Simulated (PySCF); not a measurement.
# Cu2Se: singlet, from a bent start

Aim: relax Cu2Se as a singlet from a hand-made bent geometry, check by its vibrations whether the end is a minimum, and collect its spectrum and constants.

The runs use PySCF 2.14.0; PBE0, basis Se def2-TZVP, Cu def2-TZVP, no relativity, density fitting.

### Step 1. The starting structure

3 atoms, charge 0, spin multiplicity 1.

Bond lengths: Se1–Cu2 2.280 Å, Se1–Cu3 2.280 Å. Angles: Cu2–Se1–Cu3 110.0°.

```xyz
3
charge 0 multiplicity 1
Se    0.0000    0.0000   -0.7999
Cu    1.8677    0.0000    0.5079
Cu   -1.8677    0.0000    0.5079
```

### Step 2. Relaxing the singlet from the bent start

The steps below are one call of a driver around PySCF. For each, scf.py gives the equivalent set-up of the SCF; relaxations use the driver's own optimiser. Before each start the driver seeks the lowest SCF state from one or more starting densities and follows internal instabilities, so scf.py alone need not reach the same state.

The program finds C2v symmetry in the start, which this walk keeps. The walk stops when the largest gradient is under 0.0003 Eh/bohr and the energy has settled too.

Input file scf.py:

```python
from pyscf import gto, scf, dft
mol = gto.M(atom='''
Se     0.000000     0.000000    -0.799894
Cu     1.867700    -0.000000     0.507906
Cu    -1.867700     0.000000     0.507906''',
    basis={'Se': 'def2-TZVP', 'Cu': 'def2-TZVP'},
    charge=0, spin=0)
mf = dft.RKS(mol, xc='PBE0')
mf.grids.atom_grid = (50, 194)
aux = {'Se': 'def2-universal-JKFIT', 'Cu': 'def2-universal-JKFIT'}
mf = mf.density_fit(auxbasis=aux)
mf.kernel()
```

Steps of the walk:

| step | energy (Eh) | change (kJ/mol) | largest symmetric gradient (Eh/bohr) |
| --- | --- | --- | --- |
| 0 | -5681.876661 | 0.00 | 0.01221 |
| 1 | -5681.878103 | -3.79 | 0.00930 |
| 2 | -5681.881450 | -12.57 | 0.00841 |
| 3 | -5681.883758 | -18.63 | 0.00828 |
| 4 | -5681.886129 | -24.86 | 0.00329 |
| 5 | -5681.886942 | -26.99 | 0.00153 |
| 6 | -5681.886973 | -27.07 | 0.00164 |
| 7 | -5681.886987 | -27.11 | 0.00061 |
| 8 | -5681.886988 | -27.11 | 0.00013 |

The walk took 27 s on 8 threads, shared host.

After 8 steps and 27.1 kJ/mol it ends at C2v: Cu–Cu 2.615 Å, Se–Cu 2.225 Å (×2); Cu–Cu–Se 54.0° (×2), Cu–Se–Cu 72.0°.

### Step 3. Frequencies

The point is checked on the finer grid, and tightened if its gradient asks for it. The Hessian and the dipole derivatives come from central differences of analytic gradients, with steps of 0.01 bohr.

scf.py, as its differences from that of step 2:

```diff
@@ -3,3 +3,3 @@
-Se     0.000000     0.000000    -0.799894
-Cu     1.867700    -0.000000     0.507906
-Cu    -1.867700     0.000000     0.507906''',
+Se    -0.000000    -0.000000    -1.098993
+Cu     1.311075    -0.000000     0.698111
+Cu    -1.311075     0.000000     0.698111''',
@@ -9 +9 @@
-mf.grids.atom_grid = (50, 194)
+mf.grids.atom_grid = (75, 302)
```

The driver hands on the density of the step before, so the log starts near convergence.

SCF at the final geometry:

```text
init E= -5681.88673909207
  HOMO = -0.206557393990807  LUMO = -0.0911929830152038  gap/eV = 3.13923
cycle= 1 E= -5681.88673909066  delta_E= 1.41e-09  |g|= 0.000138  |ddm|= 5.68e-05
  HOMO = -0.206555552851323  LUMO = -0.0911889182160213  gap/eV = 3.13929
cycle= 2 E= -5681.88673907756  delta_E= 1.31e-08  |g|= 0.00042  |ddm|= 0.000172
  HOMO = -0.206556955280684  LUMO = -0.0911918634549949  gap/eV = 3.13924
cycle= 3 E= -5681.88673909224  delta_E= -1.47e-08  |g|= 9.37e-06  |ddm|= 0.000129
  HOMO = -0.206556945606866  LUMO = -0.0911919347033514  gap/eV = 3.13924
cycle= 4 E= -5681.88673909225  delta_E= -1.46e-11  |g|= 4.31e-07  |ddm|= 3.13e-06
  HOMO = -0.206556898326418  LUMO = -0.0911919318343095  gap/eV = 3.13924
Extra cycle  E= -5681.88673909226  delta_E= -3.64e-12  |g|= 7.07e-07  |ddm|= 6.93e-07
converged SCF energy = -5681.88673909226
```

The whole step took 32 s.

Geometry: C2v; Cu–Cu 2.622 Å, Se–Cu 2.225 Å (×2); Cu–Cu–Se 53.9° (×2), Cu–Se–Cu 72.2°.

Modes, for the most abundant isotopes:

```csv
symmetry,ω (cm⁻¹),IR (km/mol),μ (u)
a1,98,0.1,64.71
b2,256,7.1,68.04
a1,312,5.3,70.12
```

Every mode is real; the point is a minimum.

Constants and moments:

```yaml
Dipole_moment: 4.91 D
Highest_occupied_level: -5.62 eV
Lowest_empty_level: -2.48 eV
Rotational_constants: 0.1068, 0.07792, 0.04505 cm⁻¹
Zero-point_energy: 4.0 kJ/mol
Principal_polarisabilities: 54.6, 82.0, 94.3 bohr³
Atomisation_energy_without_zero-point_energy: 507 kJ/mol
Principal_traceless_quadrupole_moments_about_the_centre_of_mass: -8.14, -0.07, 8.21 D Å
Entropy_at_298.15_K_and_1_bar: 313.4 J/(mol K)
Heat_capacity_Cp_at_298.15_K: 55.7 J/(mol K)
Enthalpy_at_298.15_K_above_0_K: 14.17 kJ/mol
Rotational_symmetry_number: 2
```

Populations by atom (charges in e):

```json
{"atom": "Se1", "Mulliken": "-0.55", "Löwdin": "0.00", "polar tensor": "-0.59", "Mayer order to Se1": "–"}
{"atom": "Cu2,3", "Mulliken": "0.27", "Löwdin": "0.00", "polar tensor": "0.29", "Mayer order to Se1": "1.07"}
```

Mulliken populations on Se1: s 7.91, p 16.58, d 10.05, f 0.01.

### Step 4. Would spin polarisation lower it?

At the lowest minimum the closed shell is tested against spin polarisation, on the (50, 194) grid. It is stable.

### Step 5. Outcome

```
                                 quantity                                                                   value
                                  minimum                                                            singlet, C2v
                                 geometry  Cu–Cu 2.622 Å, Se–Cu 2.225 Å (×2); Cu–Cu–Se 53.9° (×2), Cu–Se–Cu 72.2°
                       wavenumbers (cm⁻¹)                                             98 (a1), 256 (b2), 312 (a1)
                            dipole moment                                                                  4.91 D
     highest occupied, lowest empty level                                                         -5.62, -2.48 eV
               polar-tensor charge of Se1                                                                 -0.59 e
                        zero-point energy                                                              4.0 kJ/mol
                      entropy at 298.15 K                                                         313.4 J/(mol K)
atomisation energy (no zero-point energy)                                                              507 kJ/mol
```

In words: The molecule stays C2v, as typed, and the end point is a minimum. The strongest infrared band lies at 256 cm⁻¹ (b2). Other starts or spin states, not run here, may lie lower.

The search up to here took 69 s.
